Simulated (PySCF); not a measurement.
**C3H8O2Si: core binding energies at several levels of theory**

How much do the core binding energies of C3H8O2Si (`CC(=O)C[SiH2]O`) depend on the level of theory, and what does each level cost?

Computed with PySCF 2.14.0, with density-fitted response routines of our own, on a single molecule in the gas phase. Atoms are numbered from 0 throughout.

**1. The starting structure**

14 atoms, charge 0, multiplicity 1; geometry from: GFN2-xTB. The atoms were then displaced at random by about 0.01 Å, so the start is not that level's minimum.

Bonds of the start (Å): C0–C1 1.52, C1–O2 1.22, C1–C3 1.46, C3–Si4 1.96, Si4–O5 1.62, C0–H6 1.08, C0–H7 1.12, C0–H8 1.07, C3–H9 1.12, C3–H10 1.06, Si4–H11 1.45, Si4–H12 1.45, O5–H13 0.96.

**2. Optimising the geometry at PBE0-D3(BJ)/def2-SVP**

The job: settings as JSON, then the geometry in Å.

```
{"job": {"xc": "PBE0", "basis": "def2-SVP", "d3": "d3bj", "grid": 1, "shake": 0.01, "kind": "geom"}, "charge": 0, "multiplicity": 1}
C      1.867320     0.772030    -0.063220
C      0.491830     0.586150     0.568160
O     -0.194770     1.519000     0.966800
C      0.026990    -0.798720     0.586330
Si    -1.466800    -0.853350    -0.686160
O     -2.387620     0.451000    -0.391470
H      1.831960     0.410730    -1.085070
H      2.119710     1.859120    -0.085800
H      2.603720     0.251820     0.504040
H     -0.441330    -1.023440     1.573980
H      0.758650    -1.529910     0.374940
H     -2.263430    -2.034880    -0.427070
H     -0.923600    -0.779990    -2.032960
H     -2.029770     1.155370     0.159870
```

Launch:

```bash
OMP_NUM_THREADS=1 python probes_run.py task.json out
```

One launch serves the whole session: the jobs run in the order shown.

Standard output:

```text
step   0  E = -558.40475167  max force = 0.049112
step   1  E = -558.41336241  max force = 0.005292
step   2  E = -558.41366057  max force = 0.001414
step   3  E = -558.41365940  max force = 0.004448
step   4  E = -558.41380074  max force = 0.001376
step   5  E = -558.41385570  max force = 0.001101
step   6  E = -558.41391553  max force = 0.000935
step   7  E = -558.41396354  max force = 0.000802
step   8  E = -558.41397545  max force = 0.000481
step   9  E = -558.41398105  max force = 0.000277
optimisation converged
```

Wall time 56 s (1 thread of AMD EPYC 7R43, shared host); peak memory 0.51 GiB.

Relaxation path:

```csv
step,energy from step 0 (eV),largest force component (eV/Å)
0,0.0000,2.5254
1,-0.2343,0.2721
2,-0.2424,0.0727
3,-0.2424,0.2287
4,-0.2462,0.0708
5,-0.2477,0.0566
6,-0.2494,0.0481
7,-0.2507,0.0412
8,-0.2510,0.0247
9,-0.2511,0.0142
```

Close pairs (by a distance rule), those that changed most:

```csv
bond,before (Å),after (Å),change (Å)
C3–Si4,1.963,1.904,-0.059
C3–H10,1.056,1.100,+0.044
Si4–H12,1.454,1.497,+0.043
C1–C3,1.461,1.503,+0.042
Si4–H11,1.448,1.490,+0.041
C0–H8,1.065,1.102,+0.036
Si4–O5,1.624,1.655,+0.032
C0–C1,1.525,1.502,-0.023
```

The next job starts from the end point, and lists it.

```csv
at the end point,value
point group (found at 0.08 Å tolerance),C1
"rotational constants (GHz, main isotopes)","5.382, 1.847, 1.515"
dipole moment (D),3.73
```

**3. Core holes by ΔSCF: SCAN, X2C**

The job: settings as JSON, then the geometry in Å.

```
{"job": {"kind": "xps"}, "charge": 0, "multiplicity": 1}
C      1.964809     0.834469     0.037568
C      0.515779     0.654094     0.390078
O     -0.211532     1.610499     0.587647
C     -0.019707    -0.748594     0.463589
Si    -1.568908    -0.896814    -0.632656
O     -2.587066     0.325228    -0.174057
H      2.173228     0.354407    -0.932196
H      2.211824     1.901977    -0.011190
H      2.600080     0.331827     0.783999
H     -0.386473    -0.916434     1.491316
H      0.739909    -1.511689     0.239329
H     -2.223635    -2.215964    -0.409165
H     -1.145162    -0.802127    -2.065160
H     -2.068998     1.068350     0.184667
```

Method: delta-SCF UKS SCAN, pcX-2 on the ionised atom, pcseg-1 elsewhere, spin-free X2C.

Standard output:

```text
ground state, core basis on atom 0 (C), 159 functions
  cycle   1  E = -559.45663501  |g| = 9.80e-01
  cycle   2  E = -558.74083353  |g| = 2.08e+00
  cycle   3  E = -559.62236834  |g| = 3.47e-01
  cycle   4  E = -559.64833458  |g| = 1.17e-01
  cycle   5  E = -559.65045606  |g| = 6.35e-02
  cycle   6  E = -559.65125675  |g| = 8.10e-03
  cycle   7  E = -559.65127207  |g| = 2.48e-03
  cycle   8  E = -559.65127675  |g| = 9.43e-04
  cycle   9  E = -559.65127644  |g| = 1.52e-04
  E(ground) = -559.69584675 Eh
hole in C 1s of atom 0
  cycle   1  E = -548.38723938  |g| = 1.50e+00
  cycle   2  E = -546.77898584  |g| = 2.18e+00
  cycle   3  E = -548.69815806  |g| = 7.46e-01
  cycle   4  E = -548.83741809  |g| = 5.20e-01
  cycle   5  E = -548.92915602  |g| = 1.95e-01
  cycle   6  E = -548.94299708  |g| = 8.11e-02
  cycle   7  E = -548.94546929  |g| = 1.95e-02
  cycle   8  E = -548.94562423  |g| = 9.05e-03
  cycle   9  E = -548.94567105  |g| = 2.94e-03
  cycle  10  E = -548.94567691  |g| = 1.28e-03
  cycle  11  E = -548.94567838  |g| = 4.93e-04
  E(ion) = -548.98909733 Eh   <S^2> = 0.7670   hole on atom = 1.000   binding energy = 291.345 eV
ground state, core basis on atom 1 (C), 159 functions
  cycle   1  E = -559.65747113  |g| = 5.88e-02
  cycle   2  E = -559.65745535  |g| = 2.06e-02
  cycle   3  E = -559.65747607  |g| = 1.84e-02
  cycle   4  E = -559.65756014  |g| = 4.73e-03
  cycle   5  E = -559.65756496  |g| = 9.48e-04
  cycle   6  E = -559.65756595  |g| = 3.56e-04
  E(ground) = -559.70206374 Eh
hole in C 1s of atom 1
  cycle   1  E = -548.30290372  |g| = 1.51e+00
  cycle   2  E = -545.78879421  |g| = 2.53e+00
  cycle   3  E = -548.50581816  |g| = 8.77e-01
  cycle   4  E = -548.73502468  |g| = 5.79e-01
  cycle   5  E = -548.81286932  |g| = 3.49e-01
  cycle   6  E = -548.85272000  |g| = 1.50e-01
  cycle   7  E = -548.86394892  |g| = 2.83e-02
  cycle   8  E = -548.86440958  |g| = 1.29e-02
  cycle   9  E = -548.86453197  |g| = 5.45e-03
  cycle  10  E = -548.86457276  |g| = 3.24e-03
  cycle  11  E = -548.86460274  |g| = 1.91e-03
  cycle  12  E = -548.86461257  |g| = 9.40e-04
  cycle  13  E = -548.86461508  |g| = 4.57e-04
  E(ion) = -548.90787484 Eh   <S^2> = 0.8114   hole on atom = 1.000   binding energy = 293.725 eV
ground state, core basis on atom 2 (O), 159 functions
  cycle   1  E = -559.67937026  |g| = 9.74e-02
  cycle   2  E = -559.67815185  |g| = 8.79e-02
  cycle   3  E = -559.67836263  |g| = 8.20e-02
  cycle   4  E = -559.67960915  |g| = 9.45e-03
  cycle   5  E = -559.67963312  |g| = 6.30e-04
  cycle   6  E = -559.67963331  |g| = 3.35e-04
  E(ground) = -559.72207936 Eh
hole in O 1s of atom 2
  cycle   1  E = -539.07371973  |g| = 2.22e+00
  cycle   2  E = -537.52966912  |g| = 2.44e+00
  cycle   3  E = -539.46399964  |g| = 9.30e-01
  cycle   4  E = -539.85046821  |g| = 4.22e-01
  cycle   5  E = -539.90357052  |g| = 1.47e-01
  cycle   6  E = -539.91013261  |g| = 7.60e-02
  cycle   7  E = -539.91295302  |g| = 1.04e-02
  cycle   8  E = -539.91300230  |g| = 3.70e-03
  cycle   9  E = -539.91300889  |g| = 1.37e-03
  cycle  10  E = -539.91301082  |g| = 5.54e-04
  cycle  11  E = -539.91301118  |g| = 1.90e-04
  E(ion) = -539.95653538 Eh   <S^2> = 0.7649   hole on atom = 1.000   binding energy = 537.848 eV
ground state, core basis on atom 3 (C), 159 functions
  cycle   1  E = -559.65204587  |g| = 8.28e-02
  cycle   2  E = -559.64832692  |g| = 1.50e-01
  cycle   3  E = -559.65257578  |g| = 3.10e-02
  cycle   4  E = -559.65275453  |g| = 9.45e-03
  cycle   5  E = -559.65277506  |g| = 1.12e-03
  cycle   6  E = -559.65277698  |g| = 3.35e-04
  E(ground) = -559.69782507 Eh
hole in C 1s of atom 3
  cycle   1  E = -548.39535820  |g| = 1.51e+00
  cycle   2  E = -547.35536578  |g| = 2.07e+00
  cycle   3  E = -548.78958870  |g| = 6.61e-01
  cycle   4  E = -548.83958461  |g| = 5.69e-01
  cycle   5  E = -548.96586601  |g| = 9.90e-02
  cycle   6  E = -548.96839538  |g| = 6.00e-02
  cycle   7  E = -548.96972914  |g| = 1.23e-02
  cycle   8  E = -548.96978380  |g| = 5.38e-03
  cycle   9  E = -548.96980085  |g| = 1.03e-03
  cycle  10  E = -548.96980118  |g| = 5.61e-04
  cycle  11  E = -548.96980207  |g| = 2.33e-04
  E(ion) = -549.01321059 Eh   <S^2> = 0.7674   hole on atom = 1.000   binding energy = 290.743 eV
ground state, core basis on atom 4 (Si), 170 functions
  cycle   1  E = -559.75400808  |g| = 2.89e-01
  cycle   2  E = -559.75410090  |g| = 4.69e-02
  cycle   3  E = -559.75411876  |g| = 3.59e-02
  cycle   4  E = -559.75432703  |g| = 7.81e-03
  cycle   5  E = -559.75434101  |g| = 2.82e-03
  cycle   6  E = -559.75434447  |g| = 6.11e-04
  cycle   7  E = -559.75434404  |g| = 1.13e-04
  E(ground) = -559.75737377 Eh
hole in Si 1s of atom 4
  cycle   1  E = -490.80916984  |g| = 4.35e+00
  cycle   2  E = -489.44583113  |g| = 2.56e+00
  cycle   3  E = -488.13536608  |g| = 2.11e+00
  cycle   4  E = -491.70124364  |g| = 5.59e-01
  cycle   5  E = -491.75431204  |g| = 5.03e-01
  cycle   6  E = -491.84698909  |g| = 1.78e-01
  cycle   7  E = -491.86001277  |g| = 3.77e-02
  cycle   8  E = -491.86039519  |g| = 2.93e-02
  cycle   9  E = -491.86073125  |g| = 4.77e-03
  cycle  10  E = -491.86074030  |g| = 1.76e-03
  cycle  11  E = -491.86074149  |g| = 4.68e-04
  E(ion) = -491.87171328 Eh   <S^2> = 0.7521   hole on atom = 1.000   binding energy = 1847.263 eV
hole in Si 2p of atom 4
  cycle   1  E = -555.47058367  |g| = 1.24e+00
  cycle   2  E = -555.03246679  |g| = 1.32e+00
  cycle   3  E = -555.63819784  |g| = 5.52e-01
  cycle   4  E = -555.76359805  |g| = 2.47e-01
  cycle   5  E = -555.78022166  |g| = 1.39e-01
  cycle   6  E = -555.78845070  |g| = 3.18e-02
  cycle   7  E = -555.78888447  |g| = 1.12e-02
  cycle   8  E = -555.78892132  |g| = 5.49e-03
  cycle   9  E = -555.78893416  |g| = 1.24e-03
  cycle  10  E = -555.78893526  |g| = 4.20e-04
  E(ion) = -555.80275303 Eh   <S^2> = 0.7518   hole on atom = 1.003   binding energy = 107.611 eV
  2p3/2 = 107.378 eV   2p1/2 = 108.002 eV
ground state, core basis on atom 5 (O), 159 functions
  cycle   1  E = -559.68410900  |g| = 1.00e-01
  cycle   2  E = -559.68349978  |g| = 7.41e-02
  cycle   3  E = -559.68391491  |g| = 5.84e-02
  cycle   4  E = -559.68448788  |g| = 5.97e-03
  cycle   5  E = -559.68449858  |g| = 1.02e-03
  cycle   6  E = -559.68449963  |g| = 6.03e-04
  cycle   7  E = -559.68449791  |g| = 1.09e-04
  E(ground) = -559.72613335 Eh
hole in O 1s of atom 5
  cycle   1  E = -539.09589928  |g| = 2.22e+00
  cycle   2  E = -538.37153742  |g| = 2.31e+00
  cycle   3  E = -539.77661920  |g| = 5.91e-01
  cycle   4  E = -539.75738906  |g| = 6.08e-01
  cycle   5  E = -539.89906240  |g| = 1.73e-01
  cycle   6  E = -539.91125604  |g| = 4.80e-02
  cycle   7  E = -539.91249606  |g| = 7.35e-03
  cycle   8  E = -539.91252137  |g| = 3.47e-03
  cycle   9  E = -539.91252835  |g| = 9.87e-04
  cycle  10  E = -539.91252822  |g| = 3.20e-04
  E(ion) = -539.95547832 Eh   <S^2> = 0.7618   hole on atom = 1.000   binding energy = 537.987 eV
```

Run time: 46 s. Hardware: 1 thread of AMD EPYC 7R43, shared host; peak memory 0.7 GiB.

Binding energies by hole, beside the orbital energy of the ground state; the difference holds orbital relaxation and, for a density functional, its self-interaction error:

```csv
hole,stands for,environment,ΔSCF (eV; 2p as the shell's mean),−ε (eV),⟨S²⟩
C1s on C0,C0,methyl carbon α to a carbonyl,291.35,274.2,0.767
C1s on C1,C1,ketone carbonyl carbon,293.72,276.6,0.811
O1s on O2,O2,ketone oxygen,537.85,516.7,0.765
C1s on C3,C3,"sp3 CH2 bonded to Si, α to a carbonyl",290.74,274.0,0.767
Si1s on Si4,Si4,"silicon bonded to C, O, 2 H",1847.26,1793.9,0.752
Si2p on Si4,Si4,"silicon bonded to C, O, 2 H",107.59,96.6,0.752
O1s on O5,O5,"oxygen bonded to Si, H",537.99,516.2,0.762
```

With the spin-orbit splitting: Si4 2p3/2 107.38, 2p1/2 108.00 eV. The table gives each 2p level as the mean over the whole 2p shell (two parts 2p3/2, one part 2p1/2), which differs a little from the single hole in the log.

**4. Core-electron binding energies: B3LYP, X2C**

Same as in step 3 but for these lines:

```diff
@@ -1,2 +1,2 @@
-{"job": {"kind": "xps"}, "charge": 0, "multiplicity": 1}
+{"job": {"kind": "xps", "xc": "B3LYP"}, "charge": 0, "multiplicity": 1}
 C      1.964809     0.834469     0.037568
```

Method: delta-SCF UKS B3LYP, pcX-2 on the ionised atom, pcseg-1 elsewhere, spin-free X2C.

Standard output:

```text
ground state, core basis on atom 0 (C), 159 functions
  cycle   1  E = -559.59458417  |g| = 1.02e+00
  cycle   2  E = -558.96797938  |g| = 2.04e+00
  cycle   3  E = -559.78708511  |g| = 2.55e-01
  cycle   4  E = -559.80011449  |g| = 1.05e-01
  cycle   5  E = -559.80198375  |g| = 3.97e-02
  cycle   6  E = -559.80229998  |g| = 5.99e-03
  cycle   7  E = -559.80230616  |g| = 1.23e-03
  cycle   8  E = -559.80230801  |g| = 4.88e-04
  E(ground) = -559.80163692 Eh
hole in C 1s of atom 0
  cycle   1  E = -548.54139383  |g| = 1.51e+00
  cycle   2  E = -547.97168330  |g| = 1.78e+00
  cycle   3  E = -548.99990174  |g| = 4.83e-01
  cycle   4  E = -549.01817832  |g| = 4.37e-01
  cycle   5  E = -549.08984149  |g| = 4.33e-02
  cycle   6  E = -549.09054744  |g| = 2.07e-02
  cycle   7  E = -549.09076536  |g| = 2.53e-03
  cycle   8  E = -549.09077000  |g| = 1.25e-03
  cycle   9  E = -549.09077111  |g| = 5.88e-04
  cycle  10  E = -549.09077019  |g| = 3.17e-04
  E(ion) = -549.09014079 Eh   <S^2> = 0.7597   hole on atom = 1.000   binding energy = 291.475 eV
ground state, core basis on atom 1 (C), 159 functions
  cycle   1  E = -559.80756883  |g| = 4.69e-02
  cycle   2  E = -559.80736701  |g| = 4.08e-02
  cycle   3  E = -559.80754909  |g| = 2.77e-02
  cycle   4  E = -559.80768221  |g| = 7.05e-03
  cycle   5  E = -559.80769401  |g| = 3.64e-04
  E(ground) = -559.80728279 Eh
hole in C 1s of atom 1
  cycle   1  E = -548.45568703  |g| = 1.51e+00
  cycle   2  E = -546.17337882  |g| = 2.44e+00
  cycle   3  E = -548.71037175  |g| = 8.02e-01
  cycle   4  E = -548.91830967  |g| = 4.85e-01
  cycle   5  E = -548.98629311  |g| = 2.29e-01
  cycle   6  E = -549.00219558  |g| = 1.03e-01
  cycle   7  E = -549.00689896  |g| = 1.54e-02
  cycle   8  E = -549.00702854  |g| = 5.88e-03
  cycle   9  E = -549.00706045  |g| = 2.93e-03
  cycle  10  E = -549.00707885  |g| = 1.71e-03
  cycle  11  E = -549.00708951  |g| = 7.78e-04
  cycle  12  E = -549.00709204  |g| = 2.94e-04
  E(ion) = -549.00667721 Eh   <S^2> = 0.7755   hole on atom = 1.000   binding energy = 293.899 eV
ground state, core basis on atom 2 (O), 159 functions
  cycle   1  E = -559.82945005  |g| = 7.34e-02
  cycle   2  E = -559.82846465  |g| = 8.35e-02
  cycle   3  E = -559.82940070  |g| = 4.11e-02
  cycle   4  E = -559.82970089  |g| = 1.11e-03
  cycle   5  E = -559.82970212  |g| = 5.23e-04
  cycle   6  E = -559.82970201  |g| = 1.09e-04
  E(ground) = -559.82922748 Eh
hole in O 1s of atom 2
  cycle   1  E = -539.23495283  |g| = 2.23e+00
  cycle   2  E = -538.68297096  |g| = 2.26e+00
  cycle   3  E = -539.98519017  |g| = 4.38e-01
  cycle   4  E = -540.01333341  |g| = 3.30e-01
  cycle   5  E = -540.06781772  |g| = 5.03e-02
  cycle   6  E = -540.06872099  |g| = 1.85e-02
  cycle   7  E = -540.06888335  |g| = 4.62e-03
  cycle   8  E = -540.06888929  |g| = 2.39e-03
  cycle   9  E = -540.06889221  |g| = 3.56e-04
  E(ion) = -540.06851575 Eh   <S^2> = 0.7581   hole on atom = 1.000   binding energy = 537.716 eV
ground state, core basis on atom 3 (C), 159 functions
  cycle   1  E = -559.80306546  |g| = 5.27e-02
  cycle   2  E = -559.80228290  |g| = 7.25e-02
  cycle   3  E = -559.80321053  |g| = 2.18e-02
  cycle   4  E = -559.80329873  |g| = 4.72e-03
  cycle   5  E = -559.80330365  |g| = 4.69e-04
  E(ground) = -559.80312464 Eh
hole in C 1s of atom 3
  cycle   1  E = -548.55019932  |g| = 1.52e+00
  cycle   2  E = -547.78452276  |g| = 1.93e+00
  cycle   3  E = -549.01235486  |g| = 5.14e-01
  cycle   4  E = -549.04021795  |g| = 4.48e-01
  cycle   5  E = -549.11508446  |g| = 5.53e-02
  cycle   6  E = -549.11602446  |g| = 3.05e-02
  cycle   7  E = -549.11637397  |g| = 6.03e-03
  cycle   8  E = -549.11638964  |g| = 1.73e-03
  cycle   9  E = -549.11639232  |g| = 5.12e-04
  cycle  10  E = -549.11639282  |g| = 2.36e-04
  E(ion) = -549.11610772 Eh   <S^2> = 0.7598   hole on atom = 1.000   binding energy = 290.809 eV
ground state, core basis on atom 4 (Si), 170 functions
  cycle   1  E = -559.87734239  |g| = 1.68e-01
  cycle   2  E = -559.87747920  |g| = 4.50e-02
  cycle   3  E = -559.87757657  |g| = 2.77e-02
  cycle   4  E = -559.87768476  |g| = 1.32e-02
  cycle   5  E = -559.87771980  |g| = 2.18e-03
  cycle   6  E = -559.87772063  |g| = 3.23e-04
  E(ground) = -559.87747128 Eh
hole in Si 1s of atom 4
  cycle   1  E = -490.97055731  |g| = 4.39e+00
  cycle   2  E = -491.29411363  |g| = 2.02e+00
  cycle   3  E = -491.81383917  |g| = 7.03e-01
  cycle   4  E = -491.98739439  |g| = 3.69e-01
  cycle   5  E = -492.03370609  |g| = 1.20e-01
  cycle   6  E = -492.03981809  |g| = 3.54e-02
  cycle   7  E = -492.04026412  |g| = 1.50e-02
  cycle   8  E = -492.04034299  |g| = 3.66e-03
  cycle   9  E = -492.04034937  |g| = 5.21e-04
  cycle  10  E = -492.04034992  |g| = 1.70e-04
  E(ion) = -492.04011080 Eh   <S^2> = 0.7517   hole on atom = 1.000   binding energy = 1845.949 eV
hole in Si 2p of atom 4
  cycle   1  E = -555.60158943  |g| = 1.23e+00
  cycle   2  E = -555.60323458  |g| = 1.01e+00
  cycle   3  E = -555.89357960  |g| = 2.65e-01
  cycle   4  E = -555.91853154  |g| = 1.20e-01
  cycle   5  E = -555.92316434  |g| = 3.94e-02
  cycle   6  E = -555.92375812  |g| = 1.87e-02
  cycle   7  E = -555.92389939  |g| = 3.13e-03
  cycle   8  E = -555.92390245  |g| = 7.73e-04
  cycle   9  E = -555.92390306  |g| = 2.47e-04
  E(ion) = -555.92364644 Eh   <S^2> = 0.7521   hole on atom = 1.002   binding energy = 107.589 eV
  2p3/2 = 107.360 eV   2p1/2 = 107.979 eV
ground state, core basis on atom 5 (O), 159 functions
  cycle   1  E = -559.83385169  |g| = 6.87e-02
  cycle   2  E = -559.83374957  |g| = 3.84e-02
  cycle   3  E = -559.83382101  |g| = 3.42e-02
  cycle   4  E = -559.83401116  |g| = 3.65e-03
  cycle   5  E = -559.83401684  |g| = 4.92e-04
  E(ground) = -559.83350761 Eh
hole in O 1s of atom 5
  cycle   1  E = -539.25963515  |g| = 2.23e+00
  cycle   2  E = -538.86280094  |g| = 2.18e+00
  cycle   3  E = -540.01789195  |g| = 3.94e-01
  cycle   4  E = -540.02247068  |g| = 3.51e-01
  cycle   5  E = -540.06828245  |g| = 7.77e-02
  cycle   6  E = -540.07054782  |g| = 2.19e-02
  cycle   7  E = -540.07079887  |g| = 2.31e-03
  cycle   8  E = -540.07080052  |g| = 1.15e-03
  cycle   9  E = -540.07080075  |g| = 3.41e-04
  E(ion) = -540.07034957 Eh   <S^2> = 0.7567   hole on atom = 1.000   binding energy = 537.783 eV
```

Run time: 52 s. Hardware: 1 thread of AMD EPYC 7R43, shared host; peak memory 0.84 GiB.

The holes in one table. −ε is the ground-state orbital energy:

```csv
hole,stands for,environment,ΔSCF (eV; 2p as the shell's mean),−ε (eV),⟨S²⟩
C1s on C0,C0,methyl carbon α to a carbonyl,291.47,277.5,0.760
C1s on C1,C1,ketone carbonyl carbon,293.90,280.0,0.775
O1s on O2,O2,ketone oxygen,537.72,521.0,0.758
C1s on C3,C3,"sp3 CH2 bonded to Si, α to a carbonyl",290.81,277.3,0.760
Si1s on Si4,Si4,"silicon bonded to C, O, 2 H",1845.95,1803.4,0.752
Si2p on Si4,Si4,"silicon bonded to C, O, 2 H",107.57,99.2,0.752
O1s on O5,O5,"oxygen bonded to Si, H",537.78,520.5,0.757
```

With the spin-orbit splitting: Si4 2p3/2 107.36, 2p1/2 107.98 eV. The table gives each 2p level as the mean over the whole 2p shell (two parts 2p3/2, one part 2p1/2), which differs a little from the single hole in the log.

(Continued in part 2 of 4.)
